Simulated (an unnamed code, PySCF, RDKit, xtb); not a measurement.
**CH4AlClIn+: a search for the lowest isomer**

Task: start from the formula CH4AlClIn+ (charge +1), draw up candidate structures, narrow them down in stages, and characterise the one that lies lowest at 298.15 K.

Plan: many cheap relaxations first (GFN2-xTB), then density-functional screening, relaxation at B3LYP-D3(BJ)/def2-SVP, vibrations and a final energy. The numbers are computed, not measured.

6 further runs of the same task are left out: 6 set aside as unsound or not needed.

## Step 1: Drawing up candidates

All bonding patterns within simple valence rules are listed by program: one Lewis structure each, at most two rings and one unusual centre or charged pair. O–O, O–halogen and N–halogen bonds and N–N–N chains are not drawn. That gives 25 candidates.

c031 Cl[CH2][Al+][InH2]; c044 [CH3][Al]([Cl])[InH+]; c047 [CH2+][Al]([Cl])[InH2]; c116 Cl[CH+][AlH][InH2]; c188 [CH2+][InH][AlH][Cl]; c275 [AlH2][In+][CH2]Cl; c277 [CH2+][In]([AlH2])[Cl]; c313 [AlH2][C@H](Cl)[InH+]; c325 [AlH+][InH][CH2]Cl; c333 [AlH+][CH2][InH][Cl]; c403 [CH2+][AlH][InH][Cl]; c462 [CH3][InH][Al+][Cl]; c601 [CH3][Al+][InH][Cl]; c638 [CH3][In]([AlH+])[Cl]; c684 [CH3][In+][AlH][Cl]; c687 Cl[CH2][AlH][InH+]; c699 [Cl][AlH][CH+][InH2]; c794 [AlH2][CH2][In+][Cl]; c799 [AlH2][C+](Cl)[InH2]; c814 [CH3][AlH][In+][Cl]; c861 [AlH2][CH+][InH][Cl]; c880 [AlH2][InH][CH+]Cl; c885 [AlH+][C@H](Cl)[InH2]; c905 [Cl][AlH][CH2][InH+]; c913 [Cl][Al+][CH2][InH2].

Candidates are built by distance geometry, with a force field where one applies, in up to four conformers (letters a to d). 6 starts with atoms placed at random are added, to find patterns that the rules miss.

## Step 2: First filter: tight binding

All 68 starts are relaxed the same way. One of them, c885a (enumerated, embedded by distance geometry), in full:

File start.xyz:

```xyz
8
c885a
C      1.530016    -2.058980    -1.018031
Al    -0.372447    -2.534254    -1.114573
Cl     2.488337    -3.365776    -0.423896
In     1.546720    -0.065531    -0.225404
H     -1.969377    -2.755073    -1.230541
H      1.940544    -1.736948    -2.017724
H      1.627590    -0.164898     1.369708
H      1.218667     1.504648    -0.835108
```

Command:

```bash
$ xtb start.xyz --gfn 2 --opt --chrg 1
```

What it wrote, shortened:

```text
* xtb version 6.7.1
[...]
          :  # basis functions                  38          :
[...]
          :  # electrons                        20          :
[...]
          :  Hamiltonian                  GFN2-xTB          :
[...]
          :  net charge                          1          :
          :  unpaired electrons                  0          :
[...]
   *** convergence criteria satisfied after 18 iterations ***
[...]
   *** GEOMETRY OPTIMIZATION CONVERGED AFTER 28 ITERATIONS ***
[...]
   *** convergence criteria satisfied after 3 iterations ***
[...]
         ::                     SUMMARY                     ::
         :::::::::::::::::::::::::::::::::::::::::::::::::::::
         :: total energy             -10.504803327612 Eh    ::
         :: gradient norm              0.000530526627 Eh/a0 ::
         :: HOMO-LUMO gap              2.373758909862 eV    ::
         ::.................................................::
         :: SCC energy               -10.555744450521 Eh    ::
         :: -> isotropic ES            0.121667499819 Eh    ::
         :: -> anisotropic ES         -0.009589942152 Eh    ::
         :: -> anisotropic XC         -0.005999533992 Eh    ::
         :: -> dispersion             -0.004420300187 Eh    ::
         :: repulsion energy           0.050941122909 Eh    ::
         :: add. restraining           0.000000000000 Eh    ::
         :: total charge               1.000000000000 e     ::
         :::::::::::::::::::::::::::::::::::::::::::::::::::::
[...]
        10        2.0000           -0.5645155             -15.3612 (HOMO)
        11                         -0.4772814             -12.9875 (LUMO)
[...]
          | TOTAL ENERGY              -10.504803327612 Eh   |
          | GRADIENT NORM               0.000530526627 Eh/α |
          | HOMO-LUMO GAP               2.373758909862 eV   |
           -------------------------------------------------
[...]
```

## Step 3: The minima found

68 of the 68 relaxations converged; 25 ended on a minimum already found. 43 distinct structures remain, the lowest 22 here:

```csv
label,start,SMILES after,spin,energy (kcal/mol),note
c744,random,[CH3][AlH][Cl][In] ‡,singlet,0.0,
c929,random,[CH3][AlH][Cl].[In] ‡,singlet,19.4,fell apart
c546,random and drawn,[In][Cl]1[CH2][AlH2]1 ‡,singlet,54.1,
c485,random,[In][Cl]1[CH2][AlH2]1 ‡,singlet,54.2,
c667,random,[In][AlH2]1[CH2][Cl]1 ‡,singlet,59.5,
c638a,drawn,[CH3][In+][AlH][Cl],singlet,60.2,bonds changed
c684a,drawn,[CH3][In+][AlH][Cl],singlet,60.2,
c044b,drawn,[CH3][Al]([Cl])[InH+],singlet,61.6,
c044a,drawn,[CH3][Al]([Cl])[InH+],singlet,61.8,
c638c,drawn,[CH3][AlH][In+][Cl],singlet,63.5,bonds changed
c880c,drawn,[AlH2][Cl][CH2][In] ‡,singlet,74.2,bonds changed
c407,random,[ClH][AlH][CH2][In] ‡,singlet,83.3,
c188b,drawn,[CH2]1[AlH][Cl][InH]1 ‡,singlet,85.2,bonds changed
c905a,drawn,[CH2]1[AlH][Cl][InH]1 ‡,singlet,85.6,bonds changed
c047b,drawn,[Cl][AlH][CH2][InH+],singlet,87.4,bonds changed
c699c,drawn,[Cl][AlH][CH2][InH+],singlet,87.5,bonds changed
c699a,drawn,[Cl][AlH][CH2][InH+],singlet,87.7,bonds changed
c277c,drawn,[CH2][In][Cl][AlH2] ‡,singlet,90.2,bonds changed
c462a,drawn,[CH3][InH][Al+][Cl],singlet,93.3,
c277a,drawn,[AlH2][CH2][In+][Cl],singlet,96.2,bonds changed
c794b,drawn,[AlH2][CH2][In+][Cl],singlet,96.4,
c277b,drawn,[AlH2][CH2][In+][Cl],singlet,96.4,bonds changed
```

‡ marks the bonded skeleton alone, with all bonds drawn single: no Lewis structure was assigned that passes a check against the bond lengths.

## Step 4: Single points on the low minima

A choice of the minima (the low ones first, few conformers of a pattern, up to a cap) and the lowest that fell apart get a single point at r2SCAN-D4/def2-SVP on the tight-binding geometry, and one at HF/STO-3G for comparison. The lowest singlets are also tried as triplets at the same geometry (label ending in t). The first, c744:

File input.yaml:

```yaml
crystal:
  periodic: [false, false, false]
  atoms:
    - symbol: C
      position_ang: [0.173915, -1.528386, 0.773067]
    - symbol: Al
      position_ang: [-0.685535, -0.163550, -0.341840]
    - symbol: Cl
      position_ang: [0.268481, 1.706054, -0.553771]
    - symbol: In
      position_ang: [1.251771, 4.113282, -1.011795]
    - symbol: H
      position_ang: [0.110845, -1.283725, 1.841047]
    - symbol: H
      position_ang: [-0.282331, -2.514308, 0.643408]
    - symbol: H
      position_ang: [1.243550, -1.623042, 0.539986]
    - symbol: H
      position_ang: [-1.949847, -0.009596, -1.192442]
basis:
  gaussian:
    orbitals: def2-SVP
scf:
  lower_state_search: "off"
hamiltonian:
  xc: {name: r2SCAN}
  dispersion: d4
output: {orbitals: {seedname: orbitals}}
total_charge: 1
```

Command:

```bash
$ dft run input.yaml --threads 1 --pin off --max-ram 2610MiB --events-out events.jsonl --progress --plain --runs-dir runs
```

What it wrote, shortened:

```text
Warning: RAYON_NUM_THREADS=1 ignored (pool sized by the plan → 1); use --threads N
Functional definition: r2SCAN
  name "r2SCAN"
[...]
1094 factors; their error is unknown
[...]
mean field -25384.70800894 eV, -932.8708129556 hartree, gradient 7.0e-6 eV, S^2 0.000000; 0 other end points of the search recorded, 0 dependent functions left out
reference -25384.70802411 eV, -932.8708135131 hartree; 30, 30 occupied and 66, 66 virtual orbitals, 1094 factors
Total energy: -25384.74674666 eV, -932.8722365404 hartree
Checks for a lower state left out: stability, starts, cluster_reference, orbital_swaps, neighbouring_geometries, increment
```

Wall time 1.7 s (1 thread of Intel Xeon 6975P-C (Granite Rapids), shared host).

Relative energies in kcal/mol, each column from its lowest structure that stays in one piece:

```csv
label,SMILES,spin,GFN2-xTB,HF/STO-3G,r2SCAN-D4/def2-SVP
c744,[CH3][AlH][Cl][In] ‡,singlet,0.0,0.0,0.0
c929,[CH3][AlH][Cl].[In] ‡,singlet,19.4,32.5,9.4
c485,[In][Cl]1[CH2][AlH2]1 ‡,singlet,54.2,90.9,62.4
c546,[In][Cl]1[CH2][AlH2]1 ‡,singlet,54.1,91.7,63.3
c667,[In][AlH2]1[CH2][Cl]1 ‡,singlet,59.5,112.8,69.5
c744t,[CH3][AlH][Cl][In] ‡,triplet,–,–,101.0
c485t,[In][Cl]1[CH2][AlH2]1 ‡,triplet,–,–,161.1
```

‡ marks the bonded skeleton alone, with all bonds drawn single: no Lewis structure was assigned that passes a check against the bond lengths.

## Step 5: Patterns that tight binding lost

Some ordinary bonding patterns rearranged or fell apart under GFN2-xTB. Their starts are relaxed at r2SCAN-D4/def2-SVP instead (label ending in r). The first, c313ar:

File input.yaml:

```yaml
crystal:
  periodic: [false, false, false]
  atoms:
    - symbol: C
      position_ang: [1.004662, -1.773416, -0.061814]
    - symbol: Al
      position_ang: [-0.403698, -1.333563, -1.462940]
    - symbol: Cl
      position_ang: [0.336326, -2.430056, 1.412061]
    - symbol: In
      position_ang: [2.610274, -0.208629, 0.061659]
    - symbol: H
      position_ang: [-1.419775, -2.580459, -1.711939]
    - symbol: H
      position_ang: [0.132478, -0.638677, -2.818164]
    - symbol: H
      position_ang: [1.619355, -2.492073, -0.493468]
    - symbol: H
      position_ang: [4.283446, 0.389850, -0.448936]
basis:
  gaussian:
    orbitals: def2-SVP
total_charge: 1
hamiltonian:
  xc: {name: r2SCAN}
  dispersion: d4
scf:
  lower_state_search: off
relax:
  f_tol: 0.01
output:
  orbitals: {seedname: orbitals}
```

Command:

```bash
$ dft run input.yaml --threads 1 --pin off --max-ram 2610MiB --events-out events.jsonl --progress --plain --runs-dir runs
```

What it wrote, shortened:

```text
Warning: RAYON_NUM_THREADS=1 ignored (pool sized by the plan → 1); use --threads N
[...]
Functional definition: r2SCAN
  name "r2SCAN"
[...]
1094 factors; their error is unknown
[...]
mean field -25379.10020285 eV, -932.6647298828 hartree, gradient 2.0e-6 eV, S^2 0.000000; 0 other end points of the search recorded, 0 dependent functions left out
[...]
reference -25379.10021761 eV, -932.6647304252 hartree; 30, 30 occupied and 66, 66 virtual orbitals, 1094 factors
[...]
Atom 4 at    -1.401863    -2.162468    -2.140793 Å, force    -0.004644     0.000294    -0.002153 eV/Å
Atom 5 at     0.659939    -0.197445    -1.656477 Å, force    -0.001709     0.003587    -0.003791 eV/Å
Atom 6 at     1.689727    -3.286047     0.172435 Å, force     0.001747     0.000655    -0.001544 eV/Å
Atom 7 at     3.471491     0.782483    -0.680510 Å, force     0.000326     0.002044    -0.000909 eV/Å
Dipole moment:     0.227632    -0.063659    -0.290536 e Å
Checks for a lower state left out: stability, starts, cluster_reference, orbital_swaps, neighbouring_geometries, increment
```

Wall time 68 s (1 thread of Intel Xeon 6975P-C (Granite Rapids), shared host).

Energies at r2SCAN-D4/def2-SVP after that relaxation, from the lowest structure of the screen (which was not relaxed at this level):

```
 label                       SMILES     spin  energy (kcal/mol)
c313ar  [H]1[InH][CH]2[Cl][AlH]12 ‡  singlet              101.0
```

‡ marks the bonded skeleton alone, with all bonds drawn single: no Lewis structure was assigned that passes a check against the bond lengths.

## Step 6: Third filter: density-functional geometries

3 candidates are relaxed at B3LYP-D3(BJ)/def2-SVP (chosen among the lowest in one piece). The first, c744:

File input.yaml:

```yaml
crystal:
  periodic: [false, false, false]
  atoms:
    - {symbol: C, position_ang: [0.173915, -1.528386, 0.773067]}
    - {symbol: Al, position_ang: [-0.685535, -0.163550, -0.341840]}
    - {symbol: Cl, position_ang: [0.268481, 1.706054, -0.553771]}
    - {symbol: In, position_ang: [1.251771, 4.113282, -1.011795]}
    - {symbol: H, position_ang: [0.110845, -1.283725, 1.841047]}
    - {symbol: H, position_ang: [-0.282331, -2.514308, 0.643408]}
    - {symbol: H, position_ang: [1.243550, -1.623042, 0.539986]}
    - {symbol: H, position_ang: [-1.949847, -0.009596, -1.192442]}
basis:
  gaussian:
    orbitals: def2-SVP
total_charge: 1
hamiltonian:
  xc: {name: B3LYP}
  dispersion: d3bj
scf:
  lower_state_search: "off"
relax:
  f_tol: 0.003
```

Command:

```bash
$ dft run input.yaml --threads 1 --pin off --max-ram 2610MiB --events-out events.jsonl --progress --plain --runs-dir runs
```

What it wrote, shortened:

```text
Warning: RAYON_NUM_THREADS=1 ignored (pool sized by the plan → 1); use --threads N
[...]
Functional definition: B3LYP
  name "B3LYP"
[...]
1090 factors; integrals over basis functions are off by at most 4.0e-4 eV
[...]
mean field -25388.08760036 eV, -932.9950106495 hartree, gradient 8.3e-6 eV, S^2 0.000000; 0 other end points of the search recorded, 0 dependent functions left out
[...]
Atom 4 at     0.030020    -1.407939     1.837318 Å, force     0.000718     0.000593     0.000183 eV/Å
Atom 5 at    -0.572224    -2.460083     0.527492 Å, force    -0.000208    -0.001352     0.000289 eV/Å
Atom 6 at     1.129250    -1.906517     0.536654 Å, force     0.001429    -0.000348    -0.000640 eV/Å
Atom 7 at    -1.582071     0.399933    -1.189737 Å, force    -0.000002     0.000007    -0.000993 eV/Å
Dipole moment:    -0.212552     0.176118    -0.208874 e Å
Checks for a lower state left out: stability, starts, cluster_reference, orbital_swaps, neighbouring_geometries, increment
```

It took 31 s on 1 thread of Intel Xeon 6975P-C (Granite Rapids), shared host.

Energy change by step (eV): 0.0000, -0.2102, -0.2245, -0.2273, -0.2329, -0.2410, -0.2529, -0.2679, -0.2728, -0.2803, -0.2816, -0.2824, -0.2824, -0.2824.

After the run. Bond lengths: C1–Al2 1.924 Å, Al2–Cl3 2.225 Å, Cl3–In4 2.849 Å, C1–H5 1.104 Å, C1–H6 1.102 Å, C1–H7 1.103 Å, Al2–H8 1.570 Å. Angles: C1–Al2–Cl3 114.4°, Al2–Cl3–In4 118.1°, C1–Al2–H8 137.3°, Cl3–Al2–H8 108.3°, Al2–C1–H5 110.4°, Al2–C1–H6 111.6°, Al2–C1–H7 111.1°, H5–C1–H6 108.0°, H5–C1–H7 107.1°, H6–C1–H7 108.5°.

## Step 7: After refinement

| label | spin | r2SCAN-D4/def2-SVP (kcal/mol) | B3LYP-D3(BJ)/def2-SVP, relaxed (kcal/mol) | time | note |
| --- | --- | --- | --- | --- | --- |
| c744 | singlet | 0.0 | 0.0 | 31 s |  |
| c485 | singlet | 62.4 | 54.9 | 36 s | rearranged to [AlH2][CH2][Cl].[In] ‡ |
| c546 | singlet | 63.3 | 54.9 | 45 s | same minimum as c485 |

‡ marks the bonded skeleton alone, with all bonds drawn single: no Lewis structure was assigned that passes a check against the bond lengths.

c744: Bond lengths: C1–Al2 1.924 Å, Al2–Cl3 2.225 Å, Cl3–In4 2.849 Å, C1–H5 1.104 Å, C1–H6 1.102 Å, C1–H7 1.103 Å, Al2–H8 1.570 Å. Angles: C1–Al2–Cl3 114.4°, Al2–Cl3–In4 118.1°, C1–Al2–H8 137.3°, Cl3–Al2–H8 108.3°, Al2–C1–H5 110.4°, Al2–C1–H6 111.6°, Al2–C1–H7 111.1°, H5–C1–H6 108.0°, H5–C1–H7 107.1°, H6–C1–H7 108.5°.

c485: Bond lengths: C1–Al2 1.970 Å, C1–Cl3 1.884 Å, C1–H5 1.098 Å, C1–H6 1.098 Å, Al2–H7 1.622 Å, Al2–H8 1.563 Å. Angles: Al2–C1–Cl3 92.1°, C1–Al2–H7 107.4°, C1–Al2–H8 128.9°, Al2–C1–H5 118.9°, Al2–C1–H6 121.6°, Cl3–C1–H5 104.4°, Cl3–C1–H6 105.9°, H7–Al2–H8 122.8°, H5–C1–H6 109.6°.

c546: Bond lengths: C1–Al2 1.970 Å, C1–Cl3 1.884 Å, Al2–H5 1.563 Å, Al2–H6 1.622 Å, C1–H7 1.097 Å, C1–H8 1.098 Å. Angles: Al2–C1–Cl3 92.1°, C1–Al2–H5 128.9°, C1–Al2–H6 107.4°, Al2–C1–H7 121.6°, Al2–C1–H8 118.9°, Cl3–C1–H7 105.9°, Cl3–C1–H8 104.4°, H5–Al2–H6 122.8°, H7–C1–H8 109.6°.

## Step 8: Vibrations and thermal terms

Harmonic vibrations at B3LYP-D3(BJ)/def2-SVP test each finalist and give the zero-point energy and the thermal terms. The first, c744:

File input.yaml:

```yaml
crystal:
  periodic: [false, false, false]
  atoms:
    - symbol: C
      position_ang: [0.089718, -1.609100, 0.753590]
    - symbol: Al
      position_ang: [-0.406082, -0.042362, -0.247801]
    - symbol: Cl
      position_ang: [1.017753, 1.656575, -0.060625]
    - symbol: In
      position_ang: [0.424485, 4.066223, -1.459230]
    - symbol: H
      position_ang: [0.030020, -1.407939, 1.837318]
    - symbol: H
      position_ang: [-0.572224, -2.460083, 0.527492]
    - symbol: H
      position_ang: [1.129250, -1.906517, 0.536654]
    - symbol: H
      position_ang: [-1.582071, 0.399933, -1.189737]
basis:
  gaussian:
    orbitals: def2-SVP
total_charge: 1
phonons: {}
hamiltonian:
  xc: {name: B3LYP}
  dispersion: d3bj
scf:
  lower_state_search: "off"
```

Command:

```bash
$ dft run input.yaml --threads 1 --pin off --max-ram 2610MiB --events-out events.jsonl --progress --plain --runs-dir runs
```

What it wrote, shortened:

```text
Warning: RAYON_NUM_THREADS=1 ignored (pool sized by the plan → 1); use --threads N
Functional definition: B3LYP
  name "B3LYP"
[...]
1093 factors; integrals over basis functions are off by at most 4.0e-4 eV
[...]
mean field -25388.35475017 eV, -933.0048282237 hartree, gradient 7.1e-6 eV, S^2 0.000000; 0 other end points of the search recorded, 0 dependent functions left out
[...]
Atom 6 at     1.129250    -1.906517     0.536654 Å, force     0.001416    -0.000363    -0.000653 eV/Å
Atom 7 at    -1.582071     0.399933    -1.189737 Å, force     0.000006     0.000026    -0.000979 eV/Å
Dipole moment:    -0.212552     0.176119    -0.208875 e Å
Vibrations: 22.63 23.73 41.46 114.74 190.98 398.57 400.78 600.15 677.07 688.88 750.65 1226.34 1412.26 1414.56 1997.19 3026.96 3113.95 3133.19 cm⁻¹, zero-point energy 1.192362 eV
Checks for a lower state left out: stability, starts, cluster_reference, orbital_swaps, neighbouring_geometries, increment
```

It took 92 s on 1 thread of Intel Xeon 6975P-C (Granite Rapids), shared host.

## Step 9: Zero-point energy and free-energy terms

At 298.15 K and 1 atm, ideal gas, rigid rotor and harmonic oscillator:

```csv
label,SMILES,spin,point group,lowest mode (cm⁻¹),zero-point (kcal/mol),G − E (kcal/mol)
c744,[CH3][AlH][Cl][In] ‡,singlet,C1,23,27.5,3.7
c485,[AlH2][CH2][Cl].[In] ‡,singlet,C1,38,26.0,3.8
```

Chiral structures get −RT ln 2 for their mirror image.

‡ marks the bonded skeleton alone, with all bonds drawn single: no Lewis structure was assigned that passes a check against the bond lengths.

## Step 10: Last filter: a higher level

Each finalist gets a single point at CCSD(T)/def2-SVP + MP2/def2-TZVPP - MP2/def2-SVP.

c744, CCSD(T)/def2-SVP:

File input.yaml:

```yaml
crystal:
  periodic: [false, false, false]
  atoms:
    - {symbol: C, position_ang: [0.089718, -1.609100, 0.753590]}
    - {symbol: Al, position_ang: [-0.406082, -0.042362, -0.247801]}
    - {symbol: Cl, position_ang: [1.017753, 1.656575, -0.060625]}
    - {symbol: In, position_ang: [0.424485, 4.066223, -1.459230]}
    - {symbol: H, position_ang: [0.030020, -1.407939, 1.837318]}
    - {symbol: H, position_ang: [-0.572224, -2.460083, 0.527492]}
    - {symbol: H, position_ang: [1.129250, -1.906517, 0.536654]}
    - {symbol: H, position_ang: [-1.582071, 0.399933, -1.189737]}
basis:
  gaussian:
    orbitals: def2-SVP
total_charge: 1
correlation:
  method: ccsd_t
  frozen_orbitals: {H: 0, C: 1, In: 4, Cl: 5, Al: 5}
```

Command:

```bash
$ dft run input.yaml --threads 1 --pin off --max-ram 2610MiB --events-out events.jsonl --progress --plain --runs-dir runs
```

What it wrote, shortened:

```text
Warning: RAYON_NUM_THREADS=1 ignored (pool sized by the plan → 1); use --threads N
Functional definition: HF
  name "HF"
[...]
1011 factors; integrals over basis functions are off by at most 1.2e-3 eV
[...]
mean field -25319.63852480 eV, -930.4795535191 hartree, gradient 5.8e-6 eV, S^2 0.000000; 0 other end points of the search recorded, 0 dependent functions left out
15 core orbitals not correlated: weight in the atoms' cores, before any rotation towards them, 1.000 or more for the frozen orbitals, at most 0.000 for the correlated occupied ones
reference -25319.63852480 eV, -930.4795535191 hartree; 15, 15 occupied and 66, 66 virtual orbitals, 1011 factors
second order -10.64783680 eV of doubles, -0.00000000 eV of singles
cycle   1  -11.62260551 eV  change   -9.7e-1 eV  update   8.4e-2
[...]
cycle   8  -12.04388385 eV  change   -1.9e-5 eV  update   3.5e-5
perturbative correction -0.29885670 eV, -0.0109827813 hartree
Total energy: -25331.98126536 eV, -930.9331408683 hartree
```

It took 5.7 s on 1 thread of Intel Xeon 6975P-C (Granite Rapids), shared host.

## Step 11: c744 at MP2/def2-TZVPP

File input.yaml:

```yaml
crystal:
  periodic: [false, false, false]
  atoms:
    - symbol: C
      position_ang: [0.089718, -1.609100, 0.753590]
    - symbol: Al
      position_ang: [-0.406082, -0.042362, -0.247801]
    - symbol: Cl
      position_ang: [1.017753, 1.656575, -0.060625]
    - symbol: In
      position_ang: [0.424485, 4.066223, -1.459230]
    - symbol: H
      position_ang: [0.030020, -1.407939, 1.837318]
    - symbol: H
      position_ang: [-0.572224, -2.460083, 0.527492]
    - symbol: H
      position_ang: [1.129250, -1.906517, 0.536654]
    - symbol: H
      position_ang: [-1.582071, 0.399933, -1.189737]
basis:
  gaussian:
    orbitals: def2-TZVPP
total_charge: 1
correlation:
  method: mp2
  frozen_orbitals: {H: 0, C: 1, In: 4, Cl: 5, Al: 5}
```

Command:

```bash
$ dft run input.yaml --threads 1 --pin off --max-ram 2610MiB --events-out events.jsonl --progress --plain --runs-dir runs
```

What it wrote, shortened:

```text
Warning: RAYON_NUM_THREADS=1 ignored (pool sized by the plan → 1); use --threads N
Functional definition: HF
  name "HF"
[...]
1476 factors; integrals over basis functions are off by at most 1.2e-3 eV
[...]
mean field -25327.42025454 eV, -930.7655268125 hartree, gradient 1.7e-6 eV, S^2 0.000000; 0 other end points of the search recorded, 0 dependent functions left out
15 core orbitals not correlated: weight in the atoms' cores, before any rotation towards them, 1.000 or more for the frozen orbitals, at most 0.000 for the correlated occupied ones
reference -25327.42025454 eV, -930.7655268125 hartree; 15, 15 occupied and 191, 191 virtual orbitals, 1476 factors
second order -18.96570897 eV of doubles, -0.00000000 eV of singles
Total energy: -25346.38596352 eV, -931.4625037618 hartree
```

Wall time 5.7 s (1 thread of Intel Xeon 6975P-C (Granite Rapids), shared host).

[end of part 1 of 2]
